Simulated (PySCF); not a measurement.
# TiH₃S₃−: ligand-field states, part 2 of 2

PySCF 2.14.0. Atoms count from 0. Earlier steps stand in the parts before.

## Step 5: Ligand-field states: state-averaged CASSCF (pyramidal angle at 105°) in water

Job settings and geometry (Å):

```
{"job": {"kind": "lf", "basis": {"metal": "x2c-TZVPall", "ligand": "x2c-SVPall"}, "nevpt": true, "solvent": "water", "reuse": true}, "charge": -1, "metal": "Ti", "open_shell": "d2"}
Ti     0.000000     0.000000     0.000000
S      2.337540     0.000000    -0.626342
H      2.579022     1.320000    -0.691047
S     -1.168770     2.024369    -0.626342
H     -2.432665     1.573499    -0.691047
S     -1.168770    -2.024369    -0.626342
H     -0.146357    -2.893499    -0.691047
```

Method: state-averaged CASSCF of the metal d shell, SC-NEVPT2 on the averaged canonical orbitals, state-interaction spin-orbit coupling.

Standard output:

```text
basis functions 117, electrons 74, active (2e, 5o)
start from the orbitals of the previous structure
stage 1: DIIS on the effective Fock matrix, level shift 0.30
cycle   1  E = -2049.7568035574  dE = -2.050e+03  max|g| = 8.300e-01
cycle   2  E = -2050.1104798091  dE = -3.537e-01  max|g| = 2.310e-01
cycle   3  E = -2050.1548784304  dE = -4.440e-02  max|g| = 6.848e-02
cycle   4  E = -2050.1637998079  dE = -8.921e-03  max|g| = 4.061e-02
cycle   5  E = -2050.1660175305  dE = -2.218e-03  max|g| = 2.432e-02
cycle   6  E = -2050.1665988968  dE = -5.814e-04  max|g| = 1.429e-02
cycle   7  E = -2050.1668499055  dE = -2.510e-04  max|g| = 8.463e-03
cycle   8  E = -2050.1669409577  dE = -9.105e-05  max|g| = 4.460e-03
cycle   9  E = -2050.1669714124  dE = -3.045e-05  max|g| = 2.410e-03
cycle  10  E = -2050.1669807687  dE = -9.356e-06  max|g| = 1.514e-03
cycle  11  E = -2050.1669843373  dE = -3.569e-06  max|g| = 1.083e-03
cycle  12  E = -2050.1669856498  dE = -1.312e-06  max|g| = 7.289e-04
cycle  13  E = -2050.1669861560  dE = -5.062e-07  max|g| = 4.778e-04
cycle  14  E = -2050.1669863564  dE = -2.004e-07  max|g| = 2.900e-04
cycle  15  E = -2050.1669864398  dE = -8.339e-08  max|g| = 1.874e-04
cycle  16  E = -2050.1669864702  dE = -3.044e-08  max|g| = 1.152e-04
cycle  17  E = -2050.1669864810  dE = -1.077e-08  max|g| = 6.883e-05
cycle  18  E = -2050.1669864863  dE = -5.372e-09  max|g| = 4.500e-05
cycle  19  E = -2050.1669864887  dE = -2.407e-09  max|g| = 3.268e-05
cycle  20  E = -2050.1669864898  dE = -1.057e-09  max|g| = 2.161e-05
cycle  21  E = -2050.1669864902  dE = -4.252e-10  max|g| = 1.503e-05
cycle  22  E = -2050.1669864904  dE = -2.256e-10  max|g| = 1.123e-05
cycle  23  E = -2050.1669864905  dE = -8.959e-11  max|g| = 8.704e-06
converged average energy = -2050.1669864905

 mult deg   label        CASSCF/cm-1   NEVPT2/cm-1
   3   2   3E                  0.0           0.0
   3   1   3A                  5.9        1078.6
   3   2   3E               2223.2        2161.9
   3   1   3A               3669.7        4239.5
   3   1   3A               5319.5        6003.3
   1   2   1E               8962.4        7489.1
   1   1   1A              10693.6        7784.2
   1   2   1E              11355.6        9732.4
   3   2   3E              12231.5       10368.4
   1   2   1E              14440.6       12791.3
   3   1   3A              15828.8       13548.2
   1   1   1A              15232.6       13971.2
   1   2   1E              16443.1       15103.5
   1   1   1A              17612.3       16154.1
   1   1   1A              18260.6       16567.2
   1   2   1E              20678.8       18572.9
   1   1   1A              38762.2       31275.5

spin-orbit levels / cm-1
      0.00  x1  3E 0.99
      0.02  x1  3E 0.99
     17.53  x1  3E 0.99
     17.55  x1  3E 0.99
     32.53  x1  3E 0.98
     52.42  x1  3E 1.00
   1115.50  x2  3A 0.99
   1126.85  x1  3A 0.98
   2181.19  x2  3E 1.00
   2198.66  x1  3E 0.99
   2198.67  x1  3E 0.99
   2214.35  x1  3E 0.99
   2215.33  x1  3E 1.00
   4266.66  x2  3A 0.99
   4275.89  x1  3A 1.00
   6040.27  x1  3A 1.00
   6042.19  x2  3A 0.99
   7523.13  x2  1E 0.99
   7819.02  x1  1A 1.00
   9750.79  x2  1E 0.97
  10355.44  x1  3E 1.00
  10358.70  x1  3E 1.00
  10416.17  x2  3E 0.97
  10450.85  x2  3E 1.00
  12825.20  x2  1E 1.00
  13568.85  x1  3A 0.97 1A 0.03
  13584.88  x2  3A 1.00
  14021.18  x1  1A 0.97 3A 0.03
  15139.07  x2  1E 1.00
  16188.11  x1  1A 1.00
```

Run time: 4.6 s. Hardware: 1 thread of Arm Neoverse V1, shared host; peak memory 0.3 GiB.

From this job:

```
             quantity     value
spin-orbit constant ζ  103 cm⁻¹
```

Powder susceptibility:

```
T (K)  χT (cm³ K/mol)  μ(eff)
    2           0.323    1.61
   20           0.648    2.28
  100           0.871    2.64
  300           1.081    2.94
```

## Step 6: Ligand-field states: state-averaged CASSCF (pyramidal angle at 110°) in water

Job settings and geometry (Å):

```
{"job": {"kind": "lf", "basis": {"metal": "x2c-TZVPall", "ligand": "x2c-SVPall"}, "nevpt": true, "solvent": "water", "reuse": true}, "charge": -1, "metal": "Ti", "open_shell": "d2"}
Ti     0.000000     0.000000     0.000000
S      2.274056     0.000000    -0.827689
H      2.508979     1.320000    -0.913194
S     -1.137028     1.969390    -0.827689
H     -2.397643     1.512840    -0.913194
S     -1.137028    -1.969390    -0.827689
H     -0.111336    -2.832840    -0.913194
```

With the program's defaults for keys left out, this is: state-averaged CASSCF of the metal d shell, SC-NEVPT2 on the averaged canonical orbitals, state-interaction spin-orbit coupling.

Standard output:

```text
basis functions 117, electrons 74, active (2e, 5o)
start from the orbitals of the previous structure
stage 1: DIIS on the effective Fock matrix, level shift 0.30
cycle   1  E = -2049.7427915366  dE = -2.050e+03  max|g| = 7.943e-01
cycle   2  E = -2050.1055313544  dE = -3.627e-01  max|g| = 2.141e-01
cycle   3  E = -2050.1504028189  dE = -4.487e-02  max|g| = 6.904e-02
cycle   4  E = -2050.1593257717  dE = -8.923e-03  max|g| = 3.760e-02
cycle   5  E = -2050.1615072923  dE = -2.182e-03  max|g| = 2.251e-02
cycle   6  E = -2050.1620856278  dE = -5.783e-04  max|g| = 1.331e-02
cycle   7  E = -2050.1623446626  dE = -2.590e-04  max|g| = 7.989e-03
cycle   8  E = -2050.1624388515  dE = -9.419e-05  max|g| = 4.250e-03
cycle   9  E = -2050.1624703052  dE = -3.145e-05  max|g| = 2.237e-03
cycle  10  E = -2050.1624800014  dE = -9.696e-06  max|g| = 1.449e-03
cycle  11  E = -2050.1624838497  dE = -3.848e-06  max|g| = 1.047e-03
cycle  12  E = -2050.1624852872  dE = -1.438e-06  max|g| = 7.092e-04
cycle  13  E = -2050.1624858476  dE = -5.604e-07  max|g| = 4.620e-04
cycle  14  E = -2050.1624860811  dE = -2.335e-07  max|g| = 2.841e-04
cycle  15  E = -2050.1624861835  dE = -1.024e-07  max|g| = 1.836e-04
cycle  16  E = -2050.1624862214  dE = -3.793e-08  max|g| = 1.146e-04
cycle  17  E = -2050.1624862349  dE = -1.351e-08  max|g| = 9.181e-05
cycle  18  E = -2050.1624862421  dE = -7.220e-09  max|g| = 6.497e-05
cycle  19  E = -2050.1624862454  dE = -3.287e-09  max|g| = 4.892e-05
cycle  20  E = -2050.1624862470  dE = -1.559e-09  max|g| = 3.467e-05
cycle  21  E = -2050.1624862477  dE = -6.739e-10  max|g| = 2.566e-05
cycle  22  E = -2050.1624862481  dE = -3.888e-10  max|g| = 1.926e-05
cycle  23  E = -2050.1624862482  dE = -1.614e-10  max|g| = 1.565e-05
cycle  24  E = -2050.1624862484  dE = -1.428e-10  max|g| = 1.224e-05
cycle  25  E = -2050.1624862484  dE = -7.867e-11  max|g| = 8.619e-06
converged average energy = -2050.1624862484

 mult deg   label        CASSCF/cm-1   NEVPT2/cm-1
   3   2   3E                  0.0           0.0
   3   1   3A               -383.9         496.1
   3   2   3E               2735.0        2815.6
   3   1   3A               3644.4        4105.4
   3   1   3A               6229.8        6768.6
   1   2   1E               9113.5        7631.2
   1   1   1A              11263.1        8632.9
   1   2   1E              11262.6        9587.1
   3   2   3E              12646.4       10685.8
   3   1   3A              15379.5       13072.0
   1   2   1E              15044.8       13339.5
   1   1   1A              15330.1       13973.5
   1   2   1E              17034.9       15565.9
   1   1   1A              17638.6       16081.1
   1   1   1A              18231.0       16337.0
   1   2   1E              20445.1       18363.8
   1   1   1A              38951.8       31434.6

spin-orbit levels / cm-1
      0.00  x1  3E 1.00
      0.02  x1  3E 1.00
     22.47  x1  3E 0.97 3A 0.03
     22.50  x1  3E 0.97 3A 0.03
     43.56  x1  3E 0.93 3A 0.07
     80.74  x1  3E 1.00
    555.10  x2  3A 0.97 3E 0.03
    576.58  x1  3A 0.93 3E 0.07
   2858.18  x1  3E 1.00
   2858.24  x1  3E 1.00
   2863.60  x1  3E 1.00
   2863.67  x1  3E 1.00
   2864.77  x1  3E 1.00
   2867.14  x1  3E 1.00
   4149.48  x2  3A 1.00
   4155.63  x1  3A 1.00
   6815.92  x2  3A 0.99
   6818.62  x1  3A 1.00
   7679.74  x2  1E 0.99
   8679.25  x1  1A 1.00
   9623.80  x2  1E 0.99
  10684.42  x1  3E 1.00
  10687.38  x1  3E 1.00
  10740.50  x2  3E 0.99
  10782.60  x2  3E 1.00
  13115.27  x1  3A 0.99
  13119.61  x2  3A 0.99
  13389.21  x2  1E 0.99
  14027.75  x1  1A 0.99
  15613.83  x2  1E 1.00
```

It took 4.8 s on 1 thread of Arm Neoverse V1, shared host; peak memory 0.3 GiB.

Key values:

```
             quantity     value
spin-orbit constant ζ  104 cm⁻¹
```

Powder susceptibility:

```
T (K)  χT (cm³ K/mol)  μ(eff)
    2           0.248    1.41
   20           0.506    2.01
  100           0.810    2.55
  300           1.108    2.98
```

## Step 7: Ligand field across the series

From the NEVPT2 states (cm⁻¹; the spread is that of the fitted one-electron ligand-field levels):

```
step                 setting  ground state   next state  orbital spread  Racah B    ζ  μ(eff), 300 K
   2                as given           3E'  3E'' at 184            5625      580  101           3.08
   3   pyramidal angle at 95            3E    3E at 417            5531      578  101           3.04
   4  pyramidal angle at 100            3E   3E at 1350            5328      576  102           2.95
   5  pyramidal angle at 105            3E   3A at 1079            5056      574  103           2.94
   6  pyramidal angle at 110            3E    3A at 496            4755      573  104           2.98
```

## Step 8: What came out

The summary covers parts 1 to 2.

| quantity | value |
| --- | --- |
| spin-orbit constant ζ (step 2, state-averaged CASSCF in water) | 101 cm⁻¹ |
| ground multiplicity, μ(eff) at 300 K (step 2, 3 donors at 2.42 Å) | 3, 3.08 μB |
| ground multiplicity, μ(eff) at 300 K (step 3, 3 donors at 2.42 Å) | 3, 3.04 μB |
| ground multiplicity, μ(eff) at 300 K (step 4, 3 donors at 2.42 Å) | 3, 2.95 μB |
| ground multiplicity, μ(eff) at 300 K (step 5, 3 donors at 2.42 Å) | 3, 2.94 μB |
| ground multiplicity, μ(eff) at 300 K (step 6, 3 donors at 2.42 Å) | 3, 2.98 μB |

**Reading.** In step 2, χT goes from 0.02 at 2 K to 1.19 cm³ K/mol at 300 K, as higher levels fill or mix in. The spread of the ligand-field levels runs from 4755 cm⁻¹ (pyramidal angle at 110) to 5625 cm⁻¹ (as given); μ(eff) at 300 K: 2.94 to 3.08 μB.
